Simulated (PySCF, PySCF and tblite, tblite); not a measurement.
# C₆H₁₀F₂: a path driven as ring inversion, and NMR exchange, part 2 of 2

PySCF and tblite. Atoms count from 0. Earlier steps stand in the parts before.

## (14) Shieldings, saddle of leg 5: PBE0/pcSseg-1

Job settings and geometry (Å):

```
{"job": {"kind": "nmr", "xc": "PBE0", "basis": "pcSseg-1", "pop": false}, "charge": 0, "multiplicity": 1}
F      2.370736    -0.380201    -0.755141
C      1.468267    -0.010417     0.238454
C      0.630764    -1.252305     0.575747
C     -0.862770    -0.974365     0.669239
C     -1.315878    -0.265165    -0.599708
C     -0.757425     1.148887    -0.599110
F     -1.463584     1.878706     0.351466
C      0.735495     1.249642    -0.258148
H      2.104418     0.264346     1.088552
H      0.801435    -1.978747    -0.222552
H      0.990816    -1.694868     1.505254
H     -1.397101    -1.916837     0.793459
H     -1.083476    -0.343178     1.531887
H     -0.956427    -0.795694    -1.482230
H     -2.404278    -0.206146    -0.646141
H     -0.969079     1.655623    -1.548859
H      1.280022     1.589944    -1.140456
H      0.828064     2.030776     0.498284
```

Standard output:

```text
coarse grid: 14888 points
cycle   1  E = -433.6792843751  dE =  9.206e-01  |g| = 6.800e-01  |ddm| = 3.616e+00
cycle   2  E = -433.6290110408  dE =  5.027e-02  |g| = 9.254e-01  |ddm| = 1.048e+00
cycle   3  E = -433.7607911153  dE = -1.318e-01  |g| = 7.454e-02  |ddm| = 6.090e-01
cycle   4  E = -433.7616615004  dE = -8.704e-04  |g| = 3.756e-02  |ddm| = 7.578e-02
cycle   5  E = -433.7619734605  dE = -3.120e-04  |g| = 4.834e-03  |ddm| = 3.305e-02
cycle   6  E = -433.7619780549  dE = -4.594e-06  |g| = 1.306e-03  |ddm| = 5.696e-03
final grid: 144176 points
cycle   7  E = -433.8254754240  dE = -6.433e-05  |g| = 9.762e-03  |ddm| = 3.738e-02
cycle   8  E = -433.8254592874  dE =  1.614e-05  |g| = 1.341e-02  |ddm| = 1.814e-02
cycle   9  E = -433.8254982788  dE = -3.899e-05  |g| = 1.250e-03  |ddm| = 1.008e-02
cycle  10  E = -433.8254985057  dE = -2.268e-07  |g| = 3.574e-04  |ddm| = 1.079e-03
cycle  11  E = -433.8254985254  dE = -1.977e-08  |g| = 5.716e-05  |ddm| = 2.856e-04
cycle  12  E = -433.8254985261  dE = -6.661e-10  |g| = 1.508e-05  |ddm| = 6.795e-05
converged SCF energy = -433.8254985261

GIAO shielding tensors (ppm)
atom      isotropic    diamagn.    paramagn.     s11        s22        s33       span
  0 F      337.728     473.711    -135.983    255.038    372.451    385.696    130.658
  1 C       99.150     241.083    -141.932     61.336     79.373    156.742     95.406
  2 C      151.351     246.717     -95.366    132.394    156.013    165.647     33.253
  3 C      168.985     247.344     -78.359    163.927    171.199    171.830      7.903
  4 C      153.180     248.320     -95.141    144.139    150.957    164.443     20.304
  5 C       96.832     242.215    -145.383     62.925     79.579    147.991     85.066
  6 F      358.093     474.779    -116.686    259.941    373.632    440.707    180.765
  7 C      146.356     246.604    -100.249    129.981    136.302    172.784     42.804
  8 H       26.431      28.953      -2.522     24.091     25.387     29.815      5.724
  9 H       29.953      30.024      -0.071     25.935     29.124     34.800      8.865
 10 H       29.189      29.162       0.027     24.646     27.757     35.163     10.517
 11 H       30.270      29.506       0.764     25.029     27.964     37.819     12.790
 12 H       30.047      30.508      -0.461     26.118     28.738     35.285      9.167
 13 H       30.342      30.808      -0.467     27.047     28.408     35.570      8.523
 14 H       29.597      29.485       0.112     25.495     27.282     36.013     10.518
 15 H       26.505      29.102      -2.597     23.351     25.796     30.366      7.015
 16 H       29.172      29.117       0.056     24.723     28.908     33.886      9.163
 17 H       29.158      29.244      -0.085     24.886     28.871     33.718      8.832
```

Wall time 32 s (1 thread of AMD EPYC 7R43, shared host); peak memory 0.84 GiB.

Key values: HOMO -8.58 eV, LUMO 1.20 eV; dipole 0.79 D.

## (15) Single-point energy, saddle of leg 1: PBE0/pcSseg-1

Job settings and geometry (Å):

```
{"job": {"kind": "sp", "xc": "PBE0", "basis": "pcSseg-1", "pop": false}, "charge": 0, "multiplicity": 1}
F      2.127683    -0.930500    -0.631136
C      1.458310    -0.162019     0.315559
C      0.398030    -1.043680     0.955753
C     -0.724941    -1.270473    -0.047252
C     -1.498260     0.027922    -0.228424
C     -0.608808     1.232551    -0.568024
F     -1.019095     2.288171     0.241803
C      0.913857     1.087394    -0.389857
H      2.231603     0.114497     1.042983
H      0.861968    -1.988681     1.242114
H      0.015387    -0.555801     1.853014
H     -0.297845    -1.599575    -0.996219
H     -1.403806    -2.047247     0.306223
H     -2.261093    -0.092117    -0.998578
H     -2.010005     0.263141     0.707999
H     -0.812192     1.582885    -1.587222
H      1.387106     1.118847    -1.372684
H      1.242103     1.974684     0.153949
```

Standard output:

```text
coarse grid: 14888 points
cycle   1  E = -433.6796380079  dE =  9.215e-01  |g| = 6.799e-01  |ddm| = 3.617e+00
cycle   2  E = -433.6292915234  dE =  5.035e-02  |g| = 9.256e-01  |ddm| = 1.048e+00
cycle   3  E = -433.7611372085  dE = -1.318e-01  |g| = 7.454e-02  |ddm| = 6.092e-01
cycle   4  E = -433.7620075024  dE = -8.703e-04  |g| = 3.757e-02  |ddm| = 7.580e-02
cycle   5  E = -433.7623196600  dE = -3.122e-04  |g| = 4.824e-03  |ddm| = 3.306e-02
cycle   6  E = -433.7623242298  dE = -4.570e-06  |g| = 1.307e-03  |ddm| = 5.681e-03
final grid: 144176 points
cycle   7  E = -433.8254773213  dE = -5.475e-05  |g| = 9.737e-03  |ddm| = 3.379e-02
cycle   8  E = -433.8254604128  dE =  1.691e-05  |g| = 1.355e-02  |ddm| = 1.819e-02
cycle   9  E = -433.8254998845  dE = -3.947e-05  |g| = 1.189e-03  |ddm| = 1.012e-02
cycle  10  E = -433.8255000955  dE = -2.110e-07  |g| = 3.315e-04  |ddm| = 1.026e-03
cycle  11  E = -433.8255001124  dE = -1.695e-08  |g| = 5.020e-05  |ddm| = 2.546e-04
cycle  12  E = -433.8255001129  dE = -5.080e-10  |g| = 1.459e-05  |ddm| = 5.968e-05
converged SCF energy = -433.8255001129
```

Wall time 15 s (1 thread of AMD EPYC 7R43, shared host); peak memory 0.64 GiB.

Key values: HOMO -8.58 eV, LUMO 1.20 eV; dipole 0.79 D.

Single-point energy, minimum 1: PBE0/pcSseg-1:

Job settings and geometry (Å):

```
{"job": {"kind": "sp", "xc": "PBE0", "basis": "pcSseg-1", "pop": false}, "charge": 0, "multiplicity": 1}
F      2.417618    -0.810370    -0.236459
C      1.438428    -0.052820     0.389987
C      0.365880    -0.986970     0.950470
C     -0.720205    -1.240532    -0.089076
C     -1.490578     0.055331    -0.358303
C     -0.574291     1.282405    -0.327049
F     -0.626433     1.861993     0.933854
C      0.874981     0.934127    -0.638486
H      1.954392     0.471386     1.202524
H      0.845206    -1.921069     1.246255
H     -0.074367    -0.529777     1.837249
H     -0.257008    -1.605059    -1.007641
H     -1.407870    -2.009653     0.263468
H     -1.990267     0.000359    -1.325799
H     -2.256159     0.199186     0.406194
H     -0.937891     2.061486    -1.008558
H      0.914839     0.472438    -1.625706
H      1.481175     1.840350    -0.660634
```

Standard output:

```text
coarse grid: 14888 points
cycle   1  E = -433.6874720678  dE =  9.345e-01  |g| = 6.742e-01  |ddm| = 3.645e+00
cycle   2  E = -433.6382051617  dE =  4.927e-02  |g| = 9.152e-01  |ddm| = 1.080e+00
cycle   3  E = -433.7679494761  dE = -1.297e-01  |g| = 7.437e-02  |ddm| = 6.366e-01
cycle   4  E = -433.7687946775  dE = -8.452e-04  |g| = 3.763e-02  |ddm| = 7.519e-02
cycle   5  E = -433.7691050222  dE = -3.103e-04  |g| = 5.067e-03  |ddm| = 3.355e-02
cycle   6  E = -433.7691100411  dE = -5.019e-06  |g| = 1.400e-03  |ddm| = 5.959e-03
final grid: 144176 points
cycle   7  E = -433.8326963596  dE = -6.399e-05  |g| = 1.021e-02  |ddm| = 3.803e-02
cycle   8  E = -433.8326772321  dE =  1.913e-05  |g| = 1.440e-02  |ddm| = 1.916e-02
cycle   9  E = -433.8327206126  dE = -4.338e-05  |g| = 1.146e-03  |ddm| = 1.070e-02
cycle  10  E = -433.8327208152  dE = -2.026e-07  |g| = 3.784e-04  |ddm| = 1.092e-03
cycle  11  E = -433.8327208385  dE = -2.323e-08  |g| = 5.754e-05  |ddm| = 3.010e-04
cycle  12  E = -433.8327208391  dE = -6.793e-10  |g| = 1.195e-05  |ddm| = 6.553e-05
converged SCF energy = -433.8327208391
```

It took 16 s on 1 thread of AMD EPYC 7R43, shared host; peak memory 0.64 GiB.

This run: HOMO -8.66 eV, LUMO 1.24 eV; dipole 1.59 D.

## (16) Single-point energy, minimum 2: PBE0/pcSseg-1

Job settings and geometry (Å):

```
{"job": {"kind": "sp", "xc": "PBE0", "basis": "pcSseg-1", "pop": false}, "charge": 0, "multiplicity": 1}
F      1.584963    -0.907715    -1.143879
C      1.419257    -0.174615     0.022095
C      0.498210    -0.927566     0.972128
C     -0.864400    -1.208566     0.324679
C     -1.256315    -0.125447    -0.689288
C     -0.675408     1.228612    -0.305967
F     -1.111702     1.578576     0.963578
C      0.854548     1.204722    -0.324672
H      2.428618    -0.079933     0.442292
H      0.965244    -1.864992     1.275817
H      0.373676    -0.304282     1.858264
H     -0.838087    -2.170849    -0.187143
H     -1.617402    -1.267069     1.110959
H     -0.866434    -0.373936    -1.676965
H     -2.342493    -0.056278    -0.757562
H     -1.053728     2.021560    -0.963609
H      1.209848     1.486511    -1.316529
H      1.222165     1.938268     0.393840
```

Standard output:

```text
coarse grid: 14888 points
cycle   1  E = -433.6901741854  dE =  9.311e-01  |g| = 6.672e-01  |ddm| = 3.645e+00
cycle   2  E = -433.6429402957  dE =  4.723e-02  |g| = 9.006e-01  |ddm| = 1.039e+00
cycle   3  E = -433.7690962970  dE = -1.262e-01  |g| = 7.250e-02  |ddm| = 6.122e-01
cycle   4  E = -433.7698874564  dE = -7.912e-04  |g| = 3.620e-02  |ddm| = 7.149e-02
cycle   5  E = -433.7701708013  dE = -2.833e-04  |g| = 5.300e-03  |ddm| = 3.160e-02
cycle   6  E = -433.7701761469  dE = -5.346e-06  |g| = 1.470e-03  |ddm| = 6.394e-03
final grid: 144176 points
cycle   7  E = -433.8339404258  dE = -5.958e-05  |g| = 1.099e-02  |ddm| = 3.511e-02
cycle   8  E = -433.8339189102  dE =  2.152e-05  |g| = 1.530e-02  |ddm| = 2.075e-02
cycle   9  E = -433.8339688545  dE = -4.994e-05  |g| = 1.178e-03  |ddm| = 1.158e-02
cycle  10  E = -433.8339690617  dE = -2.072e-07  |g| = 3.865e-04  |ddm| = 1.065e-03
cycle  11  E = -433.8339690854  dE = -2.367e-08  |g| = 5.040e-05  |ddm| = 3.015e-04
cycle  12  E = -433.8339690859  dE = -5.191e-10  |g| = 1.205e-05  |ddm| = 6.588e-05
converged SCF energy = -433.8339690859
```

Run time: 16 s. Hardware: 1 thread of AMD EPYC 7R43, shared host; peak memory 0.64 GiB.

Key values: HOMO -8.51 eV, LUMO 1.32 eV; dipole 0.36 D.

**Single-point energy, saddle of leg 3: PBE0/pcSseg-1**

Job settings and geometry (Å):

```
{"job": {"kind": "sp", "xc": "PBE0", "basis": "pcSseg-1", "pop": false}, "charge": 0, "multiplicity": 1}
F      1.591579    -0.728196    -1.259863
C      1.420807    -0.141600    -0.013216
C      0.586180    -1.056761     0.875321
C     -0.901439    -1.100198     0.479279
C     -1.213543    -0.192979    -0.709749
C     -0.700136     1.216073    -0.448064
F     -1.352218     1.728400     0.665459
C      0.812200     1.246250    -0.193369
H      2.438154    -0.050611     0.390556
H      1.021298    -2.055973     0.829117
H      0.691853    -0.694350     1.898191
H     -1.194187    -2.119967     0.229513
H     -1.510289    -0.777964     1.324889
H     -0.743521    -0.567944    -1.618356
H     -2.292581    -0.159397    -0.868027
H     -0.972163     1.890812    -1.268855
H      1.321777     1.736783    -1.023666
H      0.996231     1.827623     0.710839
```

Standard output:

```text
coarse grid: 14888 points
cycle   1  E = -433.6878330998  dE =  9.268e-01  |g| = 6.705e-01  |ddm| = 3.653e+00
cycle   2  E = -433.6398296638  dE =  4.800e-02  |g| = 9.070e-01  |ddm| = 1.046e+00
cycle   3  E = -433.7674396255  dE = -1.276e-01  |g| = 7.287e-02  |ddm| = 6.143e-01
cycle   4  E = -433.7682451399  dE = -8.055e-04  |g| = 3.644e-02  |ddm| = 7.209e-02
cycle   5  E = -433.7685339235  dE = -2.888e-04  |g| = 5.243e-03  |ddm| = 3.157e-02
cycle   6  E = -433.7685392122  dE = -5.289e-06  |g| = 1.436e-03  |ddm| = 6.179e-03
final grid: 144176 points
cycle   7  E = -433.8322262159  dE = -5.896e-05  |g| = 1.043e-02  |ddm| = 3.615e-02
cycle   8  E = -433.8322073707  dE =  1.885e-05  |g| = 1.437e-02  |ddm| = 1.966e-02
cycle   9  E = -433.8322521829  dE = -4.481e-05  |g| = 1.180e-03  |ddm| = 1.090e-02
cycle  10  E = -433.8322523858  dE = -2.028e-07  |g| = 3.717e-04  |ddm| = 1.056e-03
cycle  11  E = -433.8322524071  dE = -2.134e-08  |g| = 5.211e-05  |ddm| = 2.837e-04
cycle  12  E = -433.8322524076  dE = -5.492e-10  |g| = 1.362e-05  |ddm| = 6.540e-05
converged SCF energy = -433.8322524076
```

Wall time 16 s (1 thread of AMD EPYC 7R43, shared host); peak memory 0.64 GiB.

Key values: HOMO -8.57 eV, LUMO 1.25 eV; dipole 0.59 D.

## (17) Single-point energy, minimum 3: PBE0/pcSseg-1

Job settings and geometry (Å):

```
{"job": {"kind": "sp", "xc": "PBE0", "basis": "pcSseg-1", "pop": false}, "charge": 0, "multiplicity": 1}
F      1.657519    -0.425863    -1.336330
C      1.431829    -0.088511    -0.008217
C      0.642783    -1.210907     0.672784
C     -0.862409    -0.929073     0.678552
C     -1.260408    -0.238782    -0.621212
C     -0.648182     1.159926    -0.692948
F     -1.514369     2.064758    -0.095917
C      0.699065     1.245841     0.033487
H      2.433102     0.008575     0.429667
H      0.847007    -2.133249     0.126130
H      1.004224    -1.339466     1.693333
H     -1.410910    -1.864251     0.793474
H     -1.125005    -0.284715     1.519403
H     -0.908296    -0.824223    -1.471186
H     -2.344449    -0.143250    -0.693691
H     -0.560350     1.488483    -1.734892
H      1.317518     2.025528    -0.412437
H      0.518313     1.507749     1.076714
```

Standard output:

```text
coarse grid: 14888 points
cycle   1  E = -433.6869337427  dE =  9.342e-01  |g| = 6.744e-01  |ddm| = 3.644e+00
cycle   2  E = -433.6376695944  dE =  4.926e-02  |g| = 9.154e-01  |ddm| = 1.079e+00
cycle   3  E = -433.7674499089  dE = -1.298e-01  |g| = 7.443e-02  |ddm| = 6.355e-01
cycle   4  E = -433.7682966727  dE = -8.468e-04  |g| = 3.763e-02  |ddm| = 7.516e-02
cycle   5  E = -433.7686070256  dE = -3.104e-04  |g| = 5.074e-03  |ddm| = 3.351e-02
cycle   6  E = -433.7686120584  dE = -5.033e-06  |g| = 1.396e-03  |ddm| = 5.971e-03
final grid: 144176 points
cycle   7  E = -433.8327022461  dE = -7.262e-05  |g| = 1.030e-02  |ddm| = 4.218e-02
cycle   8  E = -433.8326829580  dE =  1.929e-05  |g| = 1.449e-02  |ddm| = 1.920e-02
cycle   9  E = -433.8327270278  dE = -4.407e-05  |g| = 1.186e-03  |ddm| = 1.080e-02
cycle  10  E = -433.8327272385  dE = -2.107e-07  |g| = 3.981e-04  |ddm| = 1.136e-03
cycle  11  E = -433.8327272641  dE = -2.556e-08  |g| = 5.762e-05  |ddm| = 3.161e-04
cycle  12  E = -433.8327272648  dE = -6.777e-10  |g| = 1.336e-05  |ddm| = 6.780e-05
converged SCF energy = -433.8327272648
```

Wall time 16 s (1 thread of AMD EPYC 7R43, shared host); peak memory 0.63 GiB.

Key values: HOMO -8.66 eV, LUMO 1.24 eV; dipole 1.57 D.

Single-point energy, minimum 4: PBE0/pcSseg-1:

Job settings and geometry (Å):

```
{"job": {"kind": "sp", "xc": "PBE0", "basis": "pcSseg-1", "pop": false}, "charge": 0, "multiplicity": 1}
F      2.425522    -0.014769    -0.724572
C      1.473642     0.057231     0.280283
C      0.674536    -1.249609     0.289799
C     -0.762714    -0.994337     0.732003
C     -1.492294    -0.119546    -0.292549
C     -0.552430     0.919647    -0.914420
F     -1.274400     2.064258    -1.204383
C      0.586806     1.277264     0.032645
H      2.045756     0.190571     1.206753
H      0.677480    -1.657516    -0.722909
H      1.155232    -1.977851     0.943590
H     -1.289534    -1.942481     0.841049
H     -0.754180    -0.509782     1.709944
H     -1.918046    -0.740517    -1.081710
H     -2.314202     0.412583     0.189149
H     -0.147053     0.579917    -1.875292
H      1.190024     2.075834    -0.402428
H      0.172986     1.637469     0.974788
```

Standard output:

```text
coarse grid: 14888 points
cycle   1  E = -433.6861750016  dE =  9.360e-01  |g| = 6.697e-01  |ddm| = 3.657e+00
cycle   2  E = -433.6399445507  dE =  4.623e-02  |g| = 9.054e-01  |ddm| = 1.137e+00
cycle   3  E = -433.7651922008  dE = -1.252e-01  |g| = 7.839e-02  |ddm| = 6.645e-01
cycle   4  E = -433.7661636489  dE = -9.714e-04  |g| = 3.877e-02  |ddm| = 8.041e-02
cycle   5  E = -433.7664990896  dE = -3.354e-04  |g| = 4.465e-03  |ddm| = 3.527e-02
cycle   6  E = -433.7665029611  dE = -3.871e-06  |g| = 1.477e-03  |ddm| = 5.166e-03
final grid: 144176 points
cycle   7  E = -433.8302274252  dE = -6.668e-05  |g| = 9.993e-03  |ddm| = 4.106e-02
cycle   8  E = -433.8302080032  dE =  1.942e-05  |g| = 1.432e-02  |ddm| = 1.877e-02
cycle   9  E = -433.8302504801  dE = -4.248e-05  |g| = 1.229e-03  |ddm| = 1.077e-02
cycle  10  E = -433.8302507166  dE = -2.365e-07  |g| = 3.504e-04  |ddm| = 1.201e-03
cycle  11  E = -433.8302507362  dE = -1.964e-08  |g| = 5.779e-05  |ddm| = 2.758e-04
cycle  12  E = -433.8302507369  dE = -6.788e-10  |g| = 1.598e-05  |ddm| = 6.522e-05
converged SCF energy = -433.8302507369
```

Wall time 16 s (1 thread of AMD EPYC 7R43, shared host); peak memory 0.63 GiB.

Key values: HOMO -8.63 eV, LUMO 1.11 eV; dipole 2.42 D.

## (18) Kinetics and line shapes

Job settings and geometry (Å):

```
{"job": {"smiles": "F[C@@H]1CCC[C@@H](F)C1", "charge": 0, "mult": 1, "motion": "ring", "what": "6-membered ring", "atoms": [1, 2, 3, 4, 5, 7], "ring": [1, 2, 3, 4, 5, 7], "study": "path", "level": {"kind": "nmr", "xc": "PBE0", "basis": "pcSseg-1"}, "fields": [250, 700, 800], "first": 3, "seed": 374, "kind": "path"}, "charge": 0, "multiplicity": 1}
F      1.845514    -0.666787    -1.040020
C      1.449701    -0.143230     0.180212
C      0.490838    -1.121093     0.852410
C     -0.811906    -1.233514     0.063426
C     -1.461654     0.136511    -0.100759
C     -0.499417     1.071075    -0.822721
F     -1.082484     2.319213    -0.957671
C      0.808839     1.220744    -0.051806
H      2.373996    -0.037659     0.763556
H      0.970880    -2.098636     0.919874
H      0.291729    -0.764657     1.864184
H     -0.595852    -1.652420    -0.921271
H     -1.495399    -1.910510     0.577132
H     -2.387209     0.056532    -0.672783
H     -1.702267     0.562422     0.876068
H     -0.304020     0.717765    -1.842951
H      1.492681     1.861476    -0.611305
H      0.607271     1.689086     0.912770
```

Standard output:

```text
stationary points (kcal/mol above the start)
  n  kind          group   xTB      DFT    lowest mode
  0  minimum      C1       0.00     0.00     121.6
  1  saddle       C1       7.46     9.91    -114.3
  2  intermediate C1       3.68     5.19      68.3
  3  intermediate C2       4.71     4.38      88.4
  4  saddle       C1       5.34     5.52     -74.4
  5  intermediate C1       3.69     5.19      69.1
  6  intermediate C1       4.17     6.80      62.9
  7  saddle       C1       7.46     9.91    -114.3
  8  minimum      C1      -0.00     0.00     121.7

GFN2-xTB energies: T/K, barrier G, reaction G (kcal/mol), k forward, k back (1/s)
 150.00     7.46    -0.00       21.2         21
 200.00     7.54    -0.00    1.2e+04    1.2e+04
 250.00     7.65    -0.00   5.36e+05   5.34e+05
 298.15     7.77    -0.00   6.16e+06   6.14e+06
 350.00     7.93    -0.00      4e+07   3.99e+07
 400.00     8.10    -0.00   1.52e+08   1.52e+08
 500.00     8.48    -0.00   9.74e+08   9.73e+08

PBE0/pcSseg-1 + D3(BJ) energies: T/K, barrier G, reaction G (kcal/mol), k forward, k back (1/s)
 150.00     9.91    -0.00    0.00572    0.00568
 200.00     9.99    -0.00       25.4       25.3
 250.00    10.09    -0.00    3.9e+03   3.89e+03
 298.15    10.22    -0.00      1e+05   9.99e+04
 350.00    10.38    -0.00   1.21e+06   1.21e+06
 400.00    10.54    -0.00   7.21e+06    7.2e+06
 500.00    10.93    -0.00   8.69e+07   8.68e+07
```

Barriers by level (kcal/mol; entropies in cal/(mol K)). Zero-point and thermal terms come from xTB in every row. ΔG‡ leaves symmetry out; the rate counts one path and all 3 saddles; effective ΔG‡, where given, is the barrier that would give that rate by Eyring's equation alone:

```tsv
level	ΔE‡	with zero-point	ΔH‡	ΔS‡	ΔG‡ (298 K)	ΔE of reaction	k at 298 K (1/s)	effective ΔG‡
GFN2-xTB	7.46	7.43	7.05	-2.4	7.77	0.00	6.2e+06	8.19
PBE0/pcSseg-1 + D3(BJ)	9.91	9.88	9.50	-2.4	10.22	0.00	1e+05	10.63
```

Sites that the driver pairs across this motion, and where their lines would merge (no couplings; faster rotations or exchange between molecules can average them sooner):

```tsv
nucleus	sites: shielding (ppm)	proton frequency (MHz)	spread (Hz)	coalescence (K)	lines at 298 K
19F	F0: 386.5; F6: 378.3	800	6174	267	1
1H	H16: 29.07; H17: 30.32	800	999	243	1
1H	H10: 30.58; H13: 29.45	800	901	242	1
13C	C2: 152.9; C4: 150.0	800	569	237	1
1H	H9: 29.70; H14: 30.34	800	512	236	1
13C	C1: 94.7; C5: 95.5	800	151	223	1
1H	H11: 29.88; H12: 30.05	800	137	222	1
1H	H8: 26.55; H15: 26.70	800	121	221	1
```

## (19) Results

What follows sums up all 2 parts.

| quantity | value |
| --- | --- |
| barrier (PBE0/pcSseg-1 + D3(BJ)) | ΔE‡ 9.9, ΔG‡(298 K) 10.2 kcal/mol |
| barrier (GFN2-xTB) | ΔE‡ 7.5 kcal/mol |
| rate at 298 K | 1e+05 s⁻¹ |
| end of the path | the start, renumbered or mirrored |
| coalescence of 19F F0 | 267 K at 800 MHz |

What this shows: DFT puts the top 9.9 kcal/mol above the start (xTB: 7.5); the rate from the DFT barrier is 1e+05 s⁻¹ at 298 K. An error of 1.4 kcal/mol changes that rate tenfold. The 19F lines of F0 and its partners, 6174 Hz apart at 800 MHz, merge at 267 K, so by this path alone the exchange at 298 K is fast for them; other paths were not followed. It was not proven that each saddle links the two ends. Low legs of the path were not refined.
